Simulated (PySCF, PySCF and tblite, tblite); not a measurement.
# C₉H₁₂O: conformers and averaged spectra

Which conformers does C₉H₁₂O (`CC(C)Oc1ccccc1`) populate, and what do their averaged NMR parameters look like?

Programs: PySCF 2.14.0 with density-fitted response routines of our own, and tblite 0.8.0. All values are computed, except where a source is named. Atoms count from 0 throughout.

### 1 The starting structure

22 atoms, charge 0, multiplicity 1; geometry from: MMFF94s geometry.

Bonds of the start (Å): C0–C1 1.53, C0–H10 1.10, C0–H11 1.09, C0–H12 1.11, C1–C2 1.51, C1–H13 1.09, C1–O3 1.43, C2–H14 1.09, C2–H15 1.09, C2–H16 1.10, C4–C5 1.40, C4–C9 1.39, C5–C6 1.41, C5–H17 1.08, C6–C7 1.40, C6–H18 1.08, C7–C8 1.40, C7–H19 1.08, C8–C9 1.40, C8–H20 1.08, C9–H21 1.08, O3–C4 1.36.

### 2 GFN2-xTB relaxation, conformer 1

Job settings and geometry (Å):

```
{"job": {"xc": "GFN2-xTB", "basis": "xTB", "kind": "relax"}, "charge": 0, "multiplicity": 1}
C     -2.547400    -0.160400     1.730800
C     -1.650400     0.136100     0.530100
C     -2.340700    -0.256000    -0.754800
O     -0.474800    -0.663700     0.705800
C      0.714300    -0.238900     0.208300
C      0.902700     0.863000    -0.636200
C      2.191400     1.189600    -1.092700
C      3.292000     0.414300    -0.711400
C      3.104900    -0.697500     0.112900
C      1.814800    -1.015900     0.569100
H     -2.807500    -1.225100     1.787600
H     -2.052000     0.094300     2.670000
H     -3.490200     0.418900     1.681800
H     -1.409300     1.201600     0.560200
H     -1.715100    -0.055100    -1.624800
H     -2.588900    -1.321200    -0.760300
H     -3.277400     0.315800    -0.882400
H      0.082800     1.483000    -0.959600
H      2.332800     2.048700    -1.733700
H      4.286100     0.664200    -1.065400
H      3.944800    -1.300400     0.409400
H      1.676700    -1.875800     1.211300
```

Command:

```bash
$ OMP_NUM_THREADS=1 python ens_run.py task.json out
```

This one command runs the whole study; its stages follow in the order run.

The log of the run:

```text
step      E/eV     max force
  0    -801.22633    1.188
  1    -801.28454    0.432
  2    -801.29746    0.241
  3    -801.30359    0.130
  4    -801.30583    0.096
  5    -801.30684    0.077
  6    -801.30752    0.060
  7    -801.30817    0.053
  8    -801.30870    0.053
  9    -801.30907    0.034
 10    -801.30907    0.034
 11    -801.30921    0.031
 12    -801.30949    0.031
 13    -801.30956    0.026
 14    -801.30972    0.033
 15    -801.30982    0.030
 16    -801.30995    0.027
 17    -801.31008    0.028
 18    -801.31023    0.029
 19    -801.31037    0.027
 20    -801.31047    0.027
 21    -801.31054    0.023
 22    -801.31061    0.018
 23    -801.31071    0.023
 24    -801.31083    0.029
 25    -801.31097    0.031
 26    -801.31110    0.032
 27    -801.31122    0.033
 28    -801.31137    0.032
 29    -801.31154    0.035
 30    -801.31172    0.034
 31    -801.31187    0.035
 32    -801.31199    0.032
 33    -801.31213    0.032
 34    -801.31232    0.036
 35    -801.31256    0.040
 36    -801.31284    0.039
 37    -801.31309    0.030
 38    -801.31331    0.030
 39    -801.31351    0.034
 40    -801.31372    0.031
 41    -801.31392    0.027
 42    -801.31411    0.032
 43    -801.31426    0.032
 44    -801.31441    0.029
 45    -801.31456    0.024
 46    -801.31473    0.026
 47    -801.31488    0.026
 48    -801.31501    0.023
 49    -801.31509    0.016
 50    -801.31514    0.012
 51    -801.31516    0.011
 52    -801.31519    0.012
 53    -801.31521    0.013
 54    -801.31525    0.014
 55    -801.31527    0.011
 56    -801.31529    0.010
 57    -801.31530    0.010
 58    -801.31532    0.012
 59    -801.31535    0.015
 60    -801.31538    0.013
 61    -801.31540    0.009
 62    -801.31542    0.010
 63    -801.31544    0.014
 64    -801.31547    0.016
 65    -801.31551    0.012
 66    -801.31554    0.012
 67    -801.31558    0.014
 68    -801.31562    0.019
 69    -801.31566    0.019
 70    -801.31570    0.011
 71    -801.31574    0.011
 72    -801.31576    0.011
 73    -801.31578    0.009
 74    -801.31580    0.009
 75    -801.31582    0.010
 76    -801.31584    0.012
 77    -801.31588    0.020
 78    -801.31594    0.021
 79    -801.31599    0.018
 80    -801.31602    0.013
 81    -801.31605    0.013
 82    -801.31608    0.012
 83    -801.31610    0.010
 84    -801.31611    0.007
 85    -801.31612    0.006
 86    -801.31613    0.007
 87    -801.31613    0.005
 88    -801.31614    0.004
 89    -801.31614    0.004
```

Relaxing gained 0.090 eV and moved the atoms by 0.12 Å on average (rms).

GFN2-xTB relaxation, conformer 2:

Job settings and geometry (Å):

```
{"job": {"xc": "GFN2-xTB", "basis": "xTB", "kind": "relax"}, "charge": 0, "multiplicity": 1}
C     -2.048400    -0.021000    -1.505500
C     -1.964800     0.245600    -0.014100
C     -1.837200     1.709300     0.384100
O     -1.024900    -0.597600     0.659500
C      0.321000    -0.562900     0.484700
C      1.025900    -1.489600     1.247200
C      2.423100    -1.574400     1.172000
C      3.129300    -0.727900     0.326000
C      2.433600     0.191200    -0.450600
C      1.028700     0.278200    -0.369400
H     -2.951100     0.461200    -1.922700
H     -1.198900     0.357700    -2.055800
H     -2.122500    -1.092000    -1.693500
H     -2.922000    -0.086000     0.400400
H     -0.974700     2.208100    -0.053000
H     -2.731300     2.268600     0.056500
H     -1.762100     1.821400     1.470900
H      0.487400    -2.158000     1.919600
H      2.952600    -2.301400     1.789900
H      4.211100    -0.793800     0.264600
H      2.969600     0.863100    -1.116200
H      0.545300     1.019800    -0.995500
```

The log of the run:

```text
step      E/eV     max force
  0    -801.13352    1.159
  1    -801.17798    0.413
  2    -801.18919    0.244
  3    -801.19633    0.175
  4    -801.19982    0.145
  5    -801.20156    0.121
  6    -801.20332    0.083
  7    -801.20491    0.084
  8    -801.20625    0.085
  9    -801.20720    0.079
 10    -801.20794    0.080
 11    -801.20859    0.060
 12    -801.20909    0.053
 13    -801.20944    0.042
 14    -801.20968    0.054
 15    -801.20989    0.046
 16    -801.21004    0.027
 17    -801.21004    0.027
 18    -801.21010    0.016
 19    -801.21018    0.017
 20    -801.21021    0.012
 21    -801.21025    0.011
 22    -801.21028    0.017
 23    -801.21032    0.018
 24    -801.21035    0.014
 25    -801.21037    0.010
 26    -801.21039    0.008
 27    -801.21040    0.009
 28    -801.21042    0.011
 29    -801.21043    0.010
 30    -801.21045    0.009
 31    -801.21047    0.009
 32    -801.21050    0.012
 33    -801.21052    0.011
 34    -801.21054    0.009
 35    -801.21056    0.008
 36    -801.21056    0.008
 37    -801.21057    0.007
 38    -801.21058    0.008
 39    -801.21059    0.009
 40    -801.21060    0.008
 41    -801.21061    0.008
 42    -801.21062    0.009
 43    -801.21063    0.008
 44    -801.21064    0.009
 45    -801.21066    0.011
 46    -801.21067    0.011
 47    -801.21068    0.009
 48    -801.21069    0.006
 49    -801.21069    0.006
 50    -801.21070    0.005
 51    -801.21071    0.005
 52    -801.21071    0.006
 53    -801.21072    0.005
 54    -801.21072    0.005
 55    -801.21073    0.006
 56    -801.21074    0.008
 57    -801.21075    0.009
 58    -801.21075    0.006
 59    -801.21076    0.004
 60    -801.21076    0.004
```

Gain 0.077 eV; displacement 0.04 Å root mean square.

### 3 DFT optimisation, start 1: PBE0-D3(BJ)/def2-SVP

Job settings and geometry (Å):

```
{"job": {"kind": "geom", "xc": "PBE0", "basis": "def2-SVP", "d3": "d3bj", "grid": 1, "maxiter": 40}, "charge": 0, "multiplicity": 1}
C     -2.612157    -0.191501     1.726306
C     -1.651005     0.158229     0.594122
C     -2.229308    -0.247755    -0.762098
O     -0.447976    -0.546132     0.867086
C      0.719764    -0.183346     0.273624
C      1.078685     1.106223    -0.104999
C      2.313841     1.335999    -0.689390
C      3.201741     0.299734    -0.905524
C      2.848122    -0.986273    -0.526789
C      1.622136    -1.227449     0.055107
H     -2.783024    -1.264532     1.742949
H     -2.186467     0.104743     2.681242
H     -3.559677     0.320149     1.584034
H     -1.459142     1.241263     0.611319
H     -1.518864    -0.051021    -1.561406
H     -2.453854    -1.311680    -0.758601
H     -3.142957     0.306991    -0.958326
H      0.413409     1.941477     0.050189
H      2.577537     2.343024    -0.979116
H      4.160363     0.489614    -1.363827
H      3.533107    -1.805921    -0.686573
H      1.331512    -2.221795     0.356220
```

The log of the run:

```text
step      E/eV     max force
  0    -11554.34478   0.8422
  1    -11554.41488   0.1954
  2    -11554.42763   0.1667
  3    -11554.43131   0.2282
  4    -11554.43970   0.0881
  5    -11554.44174   0.3705
  6    -11554.44471   0.2561
  7    -11554.43510   0.3308
  8    -11554.44946   0.1177
  9    -11554.44995   0.0907
 10    -11554.45123   0.0700
 11    -11554.45139   0.1247
 12    -11554.45200   0.0403
 13    -11554.45218   0.0402
 14    -11554.45231   0.0132
```

Wall time 7.1 min (1 thread of Arm Neoverse V1, shared host); peak memory 0.88 GiB.

Relaxing gained 0.108 eV and moved the atoms by 0.34 Å on average (rms).

### 4 DFT optimisation, start 2: PBE0-D3(BJ)/def2-SVP

Job settings and geometry (Å):

```
{"job": {"kind": "geom", "xc": "PBE0", "basis": "def2-SVP", "d3": "d3bj", "grid": 1, "maxiter": 40}, "charge": 0, "multiplicity": 1}
C     -2.034640    -0.007082    -1.503764
C     -1.968443     0.232484     0.005874
C     -1.825806     1.711720     0.369668
O     -1.028530    -0.603300     0.667555
C      0.318235    -0.557784     0.476599
C      0.961251    -1.778739     0.706513
C      2.325374    -1.901364     0.556901
C      3.086449    -0.807949     0.173190
C      2.458744     0.400609    -0.055597
C      1.087210     0.534615     0.092157
H     -2.939057     0.448164    -1.898947
H     -1.180809     0.413988    -2.025427
H     -2.065964    -1.075946    -1.702507
H     -2.912433    -0.125878     0.440420
H     -0.969804     2.173890    -0.112065
H     -2.722728     2.243766     0.063274
H     -1.710596     1.812689     1.446432
H      0.354767    -2.619962     1.004396
H      2.799435    -2.854395     0.740336
H      4.155328    -0.899650     0.054887
H      3.038402     1.262079    -0.355077
H      0.645701     1.498277    -0.098140
```

The log of the run:

```text
step      E/eV     max force
  0    -11554.14090   0.8371
  1    -11554.23633   0.3505
  2    -11554.26229   0.2033
  3    -11554.26826   0.1791
  4    -11554.27316   0.1238
  5    -11554.27386   0.1596
  6    -11554.27750   0.0497
  7    -11554.27849   0.1252
  8    -11554.28031   0.0372
  9    -11554.28198   0.0469
 10    -11554.28383   0.0828
 11    -11554.28501   0.1122
 12    -11554.28616   0.0801
 13    -11554.28504   0.1139
 14    -11554.28667   0.0593
 15    -11554.28700   0.0494
 16    -11554.28697   0.0582
 17    -11554.28755   0.0503
 18    -11554.28781   0.0204
```

Wall time 7.9 min (1 thread of Arm Neoverse V1, shared host); peak memory 0.89 GiB.

The energy fell by 0.147 eV, and the atoms moved 0.38 Å (root mean square).

### 5 Shieldings, conformer 1: PBE0/pcSseg-1 in chloroform

Job settings and geometry (Å):

```
{"job": {"xc": "PBE0", "basis": "pcSseg-1", "solvent": "chloroform", "kind": "nmr", "pop": true}, "charge": 0, "multiplicity": 1}
C     -2.570673    -0.342310     1.733398
C     -1.633444     0.140981     0.646351
C     -2.261677     0.084416    -0.736075
O     -0.488580    -0.696827     0.713071
C      0.685307    -0.310805     0.172138
C      0.930891     0.940659    -0.407209
C      2.197193     1.229920    -0.919556
C      3.224244     0.293254    -0.867982
C      2.974698    -0.953391    -0.288457
C      1.720711    -1.255539     0.224938
H     -2.858627    -1.388695     1.548919
H     -2.080651    -0.288471     2.716218
H     -3.482795     0.271667     1.759294
H     -1.332371     1.179782     0.877884
H     -1.552509     0.394878    -1.516450
H     -2.584767    -0.943826    -0.959102
H     -3.140495     0.744191    -0.789303
H      0.148105     1.696738    -0.465385
H      2.373465     2.210325    -1.369539
H      4.210048     0.528679    -1.274219
H      3.769540    -1.701929    -0.236061
H      1.508170    -2.223658     0.682675
```

The log of the run:

```text
coarse grid: 18304 points
cycle   1  E = -424.7054014377  dE =  1.473e+00  |g| = 5.956e-01  |ddm| = 4.313e+00
cycle   2  E = -424.6795940338  dE =  2.581e-02  |g| = 7.260e-01  |ddm| = 1.152e+00
cycle   3  E = -424.7814720989  dE = -1.019e-01  |g| = 1.076e-01  |ddm| = 6.438e-01
cycle   4  E = -424.7835418214  dE = -2.070e-03  |g| = 3.439e-02  |ddm| = 1.006e-01
cycle   5  E = -424.7837893438  dE = -2.475e-04  |g| = 7.477e-03  |ddm| = 3.325e-02
cycle   6  E = -424.7838001600  dE = -1.082e-05  |g| = 3.241e-03  |ddm| = 9.647e-03
cycle   7  E = -424.7838026811  dE = -2.521e-06  |g| = 7.022e-04  |ddm| = 3.435e-03
final grid: 176544 points
cycle   8  E = -424.8546773738  dE = -5.451e-05  |g| = 1.226e-02  |ddm| = 5.035e-02
cycle   9  E = -424.8546496380  dE =  2.774e-05  |g| = 1.759e-02  |ddm| = 2.121e-02
cycle  10  E = -424.8547086036  dE = -5.897e-05  |g| = 2.045e-03  |ddm| = 1.326e-02
cycle  11  E = -424.8547095073  dE = -9.037e-07  |g| = 2.298e-04  |ddm| = 2.165e-03
cycle  12  E = -424.8547095164  dE = -9.076e-09  |g| = 1.243e-04  |ddm| = 3.449e-04
cycle  13  E = -424.8547095203  dE = -3.893e-09  |g| = 4.088e-05  |ddm| = 1.413e-04
cycle  14  E = -424.8547095207  dE = -4.137e-10  |g| = 1.084e-05  |ddm| = 4.403e-05
converged SCF energy = -424.8547095207

GIAO shielding tensors (ppm)
atom      isotropic    diamagn.    paramagn.     s11        s22        s33       span
  0 C      160.406     245.878     -85.471    142.886    153.147    185.186     42.299
  1 C      116.879     245.300    -128.421     84.695    109.587    156.354     71.659
  2 C      165.096     249.803     -84.706    147.064    161.472    186.753     39.689
  3 O      181.018     403.644    -222.627    114.745    193.743    234.565    119.820
  4 C       21.679     253.552    -231.873    -66.025     13.820    117.241    183.266
  5 C       70.062     258.570    -188.507    -17.328     48.076    179.439    196.767
  6 C       49.188     253.049    -203.861    -62.172     35.533    174.203    236.375
  7 C       60.238     254.755    -194.518    -45.300     49.141    176.872    222.172
  8 C       48.740     253.482    -204.742    -62.003     34.328    173.896    235.899
  9 C       61.620     253.046    -191.426    -28.202     51.647    161.415    189.617
 10 H       29.810      29.198       0.612     26.706     27.831     34.895      8.189
 11 H       29.679      29.151       0.529     25.604     27.390     36.043     10.439
 12 H       30.021      27.597       2.423     25.693     27.772     36.597     10.904
 13 H       26.905      33.589      -6.684     23.434     27.914     29.367      5.933
 14 H       29.431      32.368      -2.938     23.615     30.746     33.931     10.316
 15 H       30.377      30.862      -0.484     27.261     28.028     35.843      8.582
 16 H       30.262      29.639       0.623     26.372     27.392     37.023     10.651
 17 H       24.318      34.686     -10.368     19.523     23.186     30.245     10.722
 18 H       23.735      30.075      -6.340     20.150     24.154     26.902      6.752
 19 H       24.172      28.586      -4.414     20.857     25.398     26.262      5.405
 20 H       23.727      28.776      -5.049     20.268     24.474     26.439      6.171
 21 H       24.148      32.193      -8.045     20.011     23.850     28.582      8.571
```

Run time: 76 s. Hardware: 1 thread of Arm Neoverse V1, shared host; peak memory 1.2 GiB.

This run: HOMO -6.43 eV, LUMO -0.24 eV; dipole 1.92 D.

The fields below are evaluated on a grid from the run's orbitals.

Frontier orbitals at PBE0/pcSseg-1, with the share of their density that lies nearest to each atom:

```tsv
orbital	energy (eV)	lies on
HOMO	-6.43	O3 21 %; C7 21 %; C4 16 %
LUMO	-0.24	4 C atoms about 18 % each
```

ELF in a plane through or near 8 of the atoms.

Values, 10 rows by 14 columns:
```
0.00 0.00 0.00 0.00 0.00 0.00 0.00 0.00 0.00 0.00 0.00 0.00 0.00 0.00
0.00 0.00 0.00 0.00 0.00 0.00 0.01 0.00 0.00 0.00 0.00 0.00 0.00 0.00
0.00 0.00 0.00 0.45 0.02 0.69 0.90 0.00 0.00 0.02 0.09 0.00 0.00 0.00
0.00 0.00 0.10 0.98 0.51 0.64 0.54 0.38 0.51 0.58 0.99 0.18 0.00 0.00
0.00 0.00 0.03 0.43 0.40 0.47 0.33 0.75 0.75 0.70 0.69 0.19 0.00 0.00
0.00 0.02 0.99 0.68 0.59 0.23 0.93 0.12 0.42 0.53 0.27 0.59 0.00 0.00
0.00 0.00 0.88 0.25 0.58 0.86 0.70 0.33 0.11 0.35 0.28 0.00 0.00 0.00
0.00 0.00 0.00 0.06 0.93 0.21 0.36 0.27 0.02 0.39 0.55 0.00 0.00 0.00
0.00 0.00 0.00 0.01 0.30 0.01 0.00 0.00 0.00 0.00 0.00 0.00 0.00 0.00
0.00 0.00 0.00 0.00 0.00 0.00 0.00 0.00 0.00 0.00 0.00 0.00 0.00 0.00
```
The map spans 14.1 Å across and 10.0 Å up, centred on the molecule. Atoms in the plane (x, y in Å): C1 (1.7, -0.1), O3 (0.6, 0.8), C4 (-0.6, 0.4), C7 (-3.4, -0.2), C8 (-3.0, 1.1), C9 (-1.6, 1.4), H10 (3.2, 1.5), H19 (-4.4, -0.5).

log10 of the density (e/Å³) in the same plane.

Values, 10 rows by 14 columns:
```
-4.0 -4.0 -4.0 -4.0 -4.0 -4.0 -4.0 -4.0 -4.0 -4.0 -4.0 -4.0 -4.0 -4.0
-4.0 -4.0 -4.0 -3.7 -3.5 -2.9 -2.9 -3.8 -4.0 -4.0 -4.0 -4.0 -4.0 -4.0
-4.0 -4.0 -3.1 -1.8 -1.9 -1.2 -1.2 -2.5 -2.9 -2.5 -2.3 -3.1 -4.0 -4.0
-4.0 -4.0 -2.2 -0.4 -0.4  0.0 -0.5 -0.9 -1.0 -0.9 -0.5 -1.9 -3.5 -4.0
-4.0 -3.4 -1.9 -0.3  0.3 -0.1  0.5  0.6  0.3 -0.1 -0.1 -1.4 -3.0 -4.0
-4.0 -2.7 -0.7  0.3  0.2 -0.5  0.3 -0.7  0.0 -0.1 -0.9 -1.6 -3.1 -4.0
-4.0 -3.1 -1.5 -0.8  0.0  0.0  0.0 -0.9 -0.9 -0.7 -1.4 -2.7 -4.0 -4.0
-4.0 -4.0 -3.2 -1.8 -0.6 -1.1 -1.2 -1.5 -2.0 -1.6 -1.9 -3.3 -4.0 -4.0
-4.0 -4.0 -4.0 -2.9 -2.1 -2.5 -2.9 -3.2 -3.3 -3.1 -3.4 -4.0 -4.0 -4.0
-4.0 -4.0 -4.0 -4.0 -4.0 -4.0 -4.0 -4.0 -4.0 -4.0 -4.0 -4.0 -4.0 -4.0
```
The map spans 14.1 Å across and 10.0 Å up, centred on the molecule. Atoms in the plane (x, y in Å): C1 (1.7, -0.1), O3 (0.6, 0.8), C4 (-0.6, 0.4), C7 (-3.4, -0.2), C8 (-3.0, 1.1), C9 (-1.6, 1.4), H10 (3.2, 1.5), H19 (-4.4, -0.5).

On the surface of density 0.002 e/bohr³ the electrostatic potential runs from -1.16 V near O3 to 0.98 V near H17.

### 6 Single-point energy, conformer 1: CAM-B3LYP/def2-SVPD in chloroform

The job, as its differences from that of step 5:

```diff
@@ -1,2 +1,2 @@
-{"job": {"xc": "PBE0", "basis": "pcSseg-1", "solvent": "chloroform", "kind": "nmr", "pop": true}, "charge": 0, "multiplicity": 1}
+{"job": {"xc": "CAM-B3LYP", "basis": "def2-SVPD", "solvent": "chloroform", "kind": "sp"}, "charge": 0, "multiplicity": 1}
 C     -2.570673    -0.342310     1.733398
```

The log of the run:

```text
coarse grid: 18304 points
cycle   1  E = -424.7275105805  dE =  1.701e+00  |g| = 5.679e-01  |ddm| = 2.045e+01
cycle   2  E = -424.7303382395  dE = -2.828e-03  |g| = 6.146e-01  |ddm| = 3.275e+00
cycle   3  E = -424.7979070492  dE = -6.757e-02  |g| = 8.563e-02  |ddm| = 1.075e+00
cycle   4  E = -424.7990893330  dE = -1.182e-03  |g| = 3.824e-02  |ddm| = 4.226e-01
cycle   5  E = -424.7994232393  dE = -3.339e-04  |g| = 6.413e-03  |ddm| = 2.080e-01
cycle   6  E = -424.7994322122  dE = -8.973e-06  |g| = 2.407e-03  |ddm| = 3.228e-02
final grid: 176544 points
cycle   7  E = -424.8922506435  dE = -5.555e-05  |g| = 4.934e-03  |ddm| = 2.456e-01
cycle   8  E = -424.8922488949  dE =  1.749e-06  |g| = 5.832e-03  |ddm| = 4.313e-02
cycle   9  E = -424.8922566989  dE = -7.804e-06  |g| = 5.887e-04  |ddm| = 1.765e-02
cycle  10  E = -424.8922567680  dE = -6.913e-08  |g| = 2.291e-04  |ddm| = 2.484e-03
cycle  11  E = -424.8922567797  dE = -1.175e-08  |g| = 6.214e-05  |ddm| = 1.308e-03
cycle  12  E = -424.8922567807  dE = -9.279e-10  |g| = 1.719e-05  |ddm| = 3.200e-04
converged SCF energy = -424.8922567807
```

It took 53 s on 1 thread of Arm Neoverse V1, shared host; peak memory 1.5 GiB.

Key values: HOMO -7.61 eV, LUMO 0.81 eV; dipole 1.89 D.

(Continued in part 2 of 2.)
